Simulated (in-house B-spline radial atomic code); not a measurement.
# Rf¹⁰⁺: binding energies from hole states

How tightly is each shell of Rf¹⁰⁺ bound, and how much do the other electrons relax when one leaves?

The numbers are computed with in-house B-spline radial atomic code version 1 (Dirac-Hartree-Fock, average of configuration, Fermi nucleus, basis-set limit), except any that are marked as measured or tabulated.

**1. The system**

```
element       : rutherfordium (Z = 104)
charge        : +10
electrons     : 94
configuration : [Rn] 5f8
Hamiltonian   : Dirac-Coulomb
nucleus       : Fermi, rms radius 5.953 fm
```

The outer shells:

[Rn] 5f8
```
[Rn] core
5f [↑↓][↑ ][↑ ][↑ ][↑ ][↑ ][↑ ]
```

The boxes draw the filling by Hund's rule, which heavy ions in jj coupling don't follow; these runs average over all states of the configuration.

Input settings:

```ini
Z = 104
electrons = 94.0
configuration = [Rn] 5f8
hamiltonian = dirac
method = hf
spin_polarised = False
nucleus = fermi
rms_radius = 5.953235317554127
mass_number = 267
atomic_mass = 267.121787
speed_of_light = 137.035999084
```

This reference run was done before. Its total energy is -38664.710856 hartree, and its levels are (the highest eight at most):

```tsv
orbital	occupation	energy (eV)	<r> (bohr)
5p3/2	4	-523.43	0.6155
5d3/2	4	-381.24	0.6607
5d5/2	6	-361.23	0.6848
6s1/2	2	-249.40	1.063
6p1/2	2	-212.46	1.124
5f5/2	3.42857	-199.98	0.8073
5f7/2	4.57143	-196.22	0.8218
6p3/2	4	-180.51	1.280
```

**2. The 5f hole**

Changes to the settings of step 1:

```diff
@@ -1,4 +1,4 @@
 Z = 104
-electrons = 94.0
-configuration = [Rn] 5f8
+electrons = 93.0
+configuration = 1s2 2s2 2p6 3s2 3p6 3d10 4s2 4p6 4d10 4f14 5s2 5p6 5d10 5f7 6s2 6p6
 hamiltonian = dirac
```

Main fields of the result record, rounded:

```text
{
  "status": "converged",
  "iterations": 10,
  "energy [hartree]": {"total": -38657.5308977, "kinetic": 51255.7465779, "nuclear": -102742.878646, "coulomb": 13404.5958036, "exact_exchange": -574.99463343},
  "breit [hartree]": {"gaunt": 66.42941, "retardation": -6.870982, "frequency_dependence": -1.818972},
  "qed [hartree]": {"self_energy": 59.2839, "uehling": -18.24354, "wichmann_kroll": 1.096425},
  "recoil [hartree]": 0.04175061,
  "total_with_corrections [hartree]": -38557.6129083,
  "orbitals [hartree, bohr; first row names the columns]": [
    ["name", "occ", "eps", "<r>"],
    ["1s1/2", 2.0, -5816.7333, 0.011245],
    ["2s1/2", 2.0, -1155.4514, 0.046241],
    ["2p1/2", 2.0, -1118.9352, 0.036683],
    ["2p3/2", 4.0, -854.46182, 0.048659],
    ["3s1/2", 2.0, -312.23776, 0.12132],
    ["3p1/2", 2.0, -295.36981, 0.11309],
    ["3p3/2", 4.0, -231.99776, 0.13438],
    ["3d3/2", 4.0, -206.14161, 0.11519],
    ["3d5/2", 6.0, -194.44996, 0.12122],
    ["4s1/2", 2.0, -92.736236, 0.261],
    ["4p1/2", 2.0, -84.766564, 0.25755],
    ["4p3/2", 4.0, -67.051233, 0.29642],
    ["4d3/2", 4.0, -54.618518, 0.2893],
    ["4d5/2", 6.0, -51.536469, 0.30031],
    ["4f5/2", 6.0, -35.179362, 0.28172],
    ["4f7/2", 8.0, -34.314549, 0.28691],
    ["5s1/2", 2.0, -28.506753, 0.52558],
    ["5p1/2", 2.0, -25.019952, 0.53843],
    ["5p3/2", 4.0, -20.209382, 0.61359],
    ["5d3/2", 4.0, -14.954217, 0.65742],
    ["5d5/2", 6.0, -14.211007, 0.68096],
    ["5f5/2", 3.0, -8.2661194, 0.79439],
    ["5f7/2", 4.0, -8.1234369, 0.80794],
    ["6s1/2", 2.0, -9.9807065, 1.0493],
    ["6p1/2", 2.0, -8.5944097, 1.1059],
    ["6p3/2", 4.0, -7.3644977, 1.2547]
  ],
  "sum_r [bohr^k]": {"-1": 988.3373, "1": 37.98662, "2": 28.72742},
  "energy_minus_base [hartree]": 7.1799581,
  "energy_minus_base_with_corrections [hartree]": 7.1886515
}
```

Run time: 2.3 s. Hardware: 1 thread, shared host.

energy_minus_base is the energy less that of the reference run.

**3. The 6s hole**

Changes to the settings of step 2:

```diff
@@ -2,3 +2,3 @@
 electrons = 93.0
-configuration = 1s2 2s2 2p6 3s2 3p6 3d10 4s2 4p6 4d10 4f14 5s2 5p6 5d10 5f7 6s2 6p6
+configuration = 1s2 2s2 2p6 3s2 3p6 3d10 4s2 4p6 4d10 4f14 5s2 5p6 5d10 5f8 6s1 6p6
 hamiltonian = dirac
```

Results of the run:

```text
{
  "status": "converged",
  "iterations": 10,
  "energy [hartree]": {"total": -38655.5794576, "kinetic": 51247.7536138, "nuclear": -102746.689468, "coulomb": 13418.0109735, "exact_exchange": -574.654576528},
  "breit [hartree]": {"gaunt": 66.40938, "retardation": -6.868534, "frequency_dependence": -1.819039},
  "qed [hartree]": {"self_energy": 59.26273, "uehling": -18.23686, "wichmann_kroll": 1.096055},
  "recoil [hartree]": 0.04174772,
  "total_with_corrections [hartree]": -38555.6939772,
  "orbitals [hartree, bohr; first row names the columns]": [
    ["name", "occ", "eps", "<r>"],
    ["1s1/2", 2.0, -5816.6291, 0.011245],
    ["2s1/2", 2.0, -1155.2956, 0.04624],
    ["2p1/2", 2.0, -1118.7946, 0.036682],
    ["2p3/2", 4.0, -854.30819, 0.048658],
    ["3s1/2", 2.0, -312.0452, 0.12132],
    ["3p1/2", 2.0, -295.18587, 0.11309],
    ["3p3/2", 4.0, -231.81162, 0.13438],
    ["3d3/2", 4.0, -205.96022, 0.11519],
    ["3d5/2", 6.0, -194.26714, 0.12122],
    ["4s1/2", 2.0, -92.549127, 0.26106],
    ["4p1/2", 2.0, -84.588088, 0.25757],
    ["4p3/2", 4.0, -66.87583, 0.29644],
    ["4d3/2", 4.0, -54.445785, 0.28934],
    ["4d5/2", 6.0, -51.364344, 0.30036],
    ["4f5/2", 6.0, -35.008863, 0.28177],
    ["4f7/2", 8.0, -34.144364, 0.28697],
    ["5s1/2", 2.0, -28.337674, 0.52688],
    ["5p1/2", 2.0, -24.874723, 0.53907],
    ["5p3/2", 4.0, -20.077844, 0.61413],
    ["5d3/2", 4.0, -14.84965, 0.6588],
    ["5d5/2", 6.0, -14.109564, 0.68245],
    ["5f5/2", 3.4286, -8.1643308, 0.79921],
    ["5f7/2", 4.5714, -8.0230214, 0.81303],
    ["6s1/2", 1.0, -9.9479696, 1.0523],
    ["6p1/2", 2.0, -8.4731155, 1.1127],
    ["6p3/2", 4.0, -7.2722936, 1.2648]
  ],
  "sum_r [bohr^k]": {"-1": 988.3738, "1": 37.85838, "2": 28.50198},
  "energy_minus_base [hartree]": 9.13139814,
  "energy_minus_base_with_corrections [hartree]": 9.10758261
}
```

It took 2.4 s on 1 thread, shared host.

**4. The 6p1/2 hole**

In configurations, a minus sign after the shell means j = l − 1/2 and a plus sign j = l + 1/2; the count of electrons follows.

Changes to the settings of step 3:

```diff
@@ -2,3 +2,3 @@
 electrons = 93.0
-configuration = 1s2 2s2 2p6 3s2 3p6 3d10 4s2 4p6 4d10 4f14 5s2 5p6 5d10 5f8 6s1 6p6
+configuration = 1s2 2s2 2p6 3s2 3p6 3d10 4s2 4p6 4d10 4f14 5s2 5p6 5d10 5f8 6s2 6p-1 6p+4
 hamiltonian = dirac
```

Results of the run:

```text
{
  "status": "converged",
  "iterations": 10,
  "energy [hartree]": {"total": -38656.9345776, "kinetic": 51249.8350957, "nuclear": -102753.121913, "coulomb": 13421.2935167, "exact_exchange": -574.941277139},
  "breit [hartree]": {"gaunt": 66.40274, "retardation": -6.868235, "frequency_dependence": -1.819496},
  "qed [hartree]": {"self_energy": 59.27824, "uehling": -18.24174, "wichmann_kroll": 1.096299},
  "recoil [hartree]": 0.04175863,
  "total_with_corrections [hartree]": -38557.0450099,
  "orbitals [hartree, bohr; first row names the columns]": [
    ["name", "occ", "eps", "<r>"],
    ["1s1/2", 2.0, -5816.6055, 0.011245],
    ["2s1/2", 2.0, -1155.2662, 0.04624],
    ["2p1/2", 2.0, -1118.7538, 0.036683],
    ["2p3/2", 4.0, -854.27409, 0.048657],
    ["3s1/2", 2.0, -312.01395, 0.12131],
    ["3p1/2", 2.0, -295.14211, 0.11309],
    ["3p3/2", 4.0, -231.77523, 0.13437],
    ["3d3/2", 4.0, -205.92138, 0.11519],
    ["3d5/2", 6.0, -194.22966, 0.12122],
    ["4s1/2", 2.0, -92.519447, 0.26102],
    ["4p1/2", 2.0, -84.541294, 0.25761],
    ["4p3/2", 4.0, -66.83993, 0.29645],
    ["4d3/2", 4.0, -54.405167, 0.28934],
    ["4d5/2", 6.0, -51.326967, 0.30036],
    ["4f5/2", 6.0, -34.969214, 0.28177],
    ["4f7/2", 8.0, -34.106166, 0.28697],
    ["5s1/2", 2.0, -28.317948, 0.52622],
    ["5p1/2", 2.0, -24.821955, 0.54004],
    ["5p3/2", 4.0, -20.050505, 0.61466],
    ["5d3/2", 4.0, -14.80871, 0.65844],
    ["5d5/2", 6.0, -14.082083, 0.68315],
    ["5f5/2", 3.4286, -8.1260923, 0.79936],
    ["5f7/2", 4.5714, -7.9985993, 0.8145],
    ["6s1/2", 2.0, -9.8300588, 1.0543],
    ["6p1/2", 1.0, -8.5500747, 1.1105],
    ["6p3/2", 4.0, -7.2962606, 1.2626]
  ],
  "sum_r [bohr^k]": {"-1": 988.4358, "1": 37.80372, "2": 28.35917},
  "energy_minus_base [hartree]": 7.77627813,
  "energy_minus_base_with_corrections [hartree]": 7.75654989
}
```

Wall time 2.3 s (1 thread, shared host).

**5. The 6p3/2 hole**

Input settings:

```ini
Z = 104
electrons = 93.0
configuration = 1s2 2s2 2p6 3s2 3p6 3d10 4s2 4p6 4d10 4f14 5s2 5p6 5d10 5f8 6s2 6p-2 6p+3
hamiltonian = dirac
method = hf
spin_polarised = False
nucleus = fermi
rms_radius = 5.953235317554127
mass_number = 267
atomic_mass = 267.121787
speed_of_light = 137.035999084
```

Results of the run:

```text
{
  "status": "converged",
  "iterations": 10,
  "energy [hartree]": {"total": -38658.0973361, "kinetic": 51254.9011551, "nuclear": -102765.680358, "coulomb": 13427.8276249, "exact_exchange": -575.145758521},
  "breit [hartree]": {"gaunt": 66.41374, "retardation": -6.86826, "frequency_dependence": -1.817093},
  "qed [hartree]": {"self_energy": 59.27969, "uehling": -18.24321, "wichmann_kroll": 1.096402},
  "recoil [hartree]": 0.04174123,
  "total_with_corrections [hartree]": -38558.1943289,
  "orbitals [hartree, bohr; first row names the columns]": [
    ["name", "occ", "eps", "<r>"],
    ["1s1/2", 2.0, -5816.5041, 0.011245],
    ["2s1/2", 2.0, -1155.1863, 0.04624],
    ["2p1/2", 2.0, -1118.6803, 0.036682],
    ["2p3/2", 4.0, -854.19274, 0.048658],
    ["3s1/2", 2.0, -311.93874, 0.12132],
    ["3p1/2", 2.0, -295.07499, 0.11309],
    ["3p3/2", 4.0, -231.69797, 0.13438],
    ["3d3/2", 4.0, -205.84838, 0.11519],
    ["3d5/2", 6.0, -194.15461, 0.12122],
    ["4s1/2", 2.0, -92.444957, 0.26103],
    ["4p1/2", 2.0, -84.478602, 0.25758],
    ["4p3/2", 4.0, -66.76297, 0.29648],
    ["4d3/2", 4.0, -54.335491, 0.28936],
    ["4d5/2", 6.0, -51.25293, 0.30037],
    ["4f5/2", 6.0, -34.897947, 0.28178],
    ["4f7/2", 8.0, -34.0329, 0.28698],
    ["5s1/2", 2.0, -28.244727, 0.52635],
    ["5p1/2", 2.0, -24.772161, 0.5393],
    ["5p3/2", 4.0, -19.973176, 0.61598],
    ["5d3/2", 4.0, -14.753765, 0.65983],
    ["5d5/2", 6.0, -14.012781, 0.68341],
    ["5f5/2", 3.4286, -8.0780249, 0.80225],
    ["5f7/2", 4.5714, -7.9338837, 0.81568],
    ["6s1/2", 2.0, -9.8032492, 1.054],
    ["6p1/2", 2.0, -8.4692783, 1.1133],
    ["6p3/2", 3.0, -7.2748813, 1.2637]
  ],
  "sum_r [bohr^k]": {"-1": 988.5566, "1": 37.68685, "2": 28.03728},
  "energy_minus_base [hartree]": 6.61351962,
  "energy_minus_base_with_corrections [hartree]": 6.60723091
}
```

It took 2.5 s on 1 thread, shared host.

Radial density 4πr²n(r) and radial functions P(r) = rR(r):

```tsv
r (bohr)	4πr²n	5f7/2	6p3/2
0.00132	62.35	0.0000	0.0042
0.00202	94.46	0.0000	0.0088
0.00309	132.1	0.0000	0.0182
0.00474	164.8	0.0000	0.0368
0.00727	175.2	0.0001	0.0706
0.0111	159.5	0.0005	0.1243
0.0171	152.4	0.0021	0.1936
0.0262	189.7	0.0092	0.2347
0.0402	202.5	0.0357	0.1561
0.0616	169.8	0.1184	-0.1011
0.0945	206.4	0.3142	-0.3180
0.145	152.7	0.5961	-0.0314
0.222	155.3	0.6466	0.4356
0.340	98.21	0.0328	-0.0496
0.522	57.85	-0.9442	-0.6314
0.800	36.31	-1.2068	0.3406
1.23	12.71	-0.6442	1.1000
1.88	1.302	-0.1416	0.5101
2.88	0.009642	-0.0083	0.0512
4.42	1.206e-06	-0.0001	0.0006
```

Clear maxima of the radial density (full grid of the record): 0.0073, 0.033, 0.095, 0.22 bohr.

**6. Results**

| hole | ΔSCF (eV) | with Breit, QED, recoil (eV) | −ε of the parent (eV) | −ε less ΔSCF (eV) |
| --- | --- | --- | --- | --- |
| 5f | 195.38 | 195.61 | - | - |
| 6s | 248.48 | 247.83 | 249.40 | 0.92 |
| 6p1/2 | 211.60 | 211.07 | 212.46 | 0.86 |
| 6p3/2 | 179.96 | 179.79 | 180.51 | 0.55 |

**Reading.** Koopmans' values overshoot, as they freeze the orbitals; relaxation lowers the cost by 0.9 eV for 6s and 0.55 eV for 6p3/2. A dash stands where an open shell is averaged over j, so that no single parent level belongs to the hole. Values are for the free ion, measured from the vacuum level.
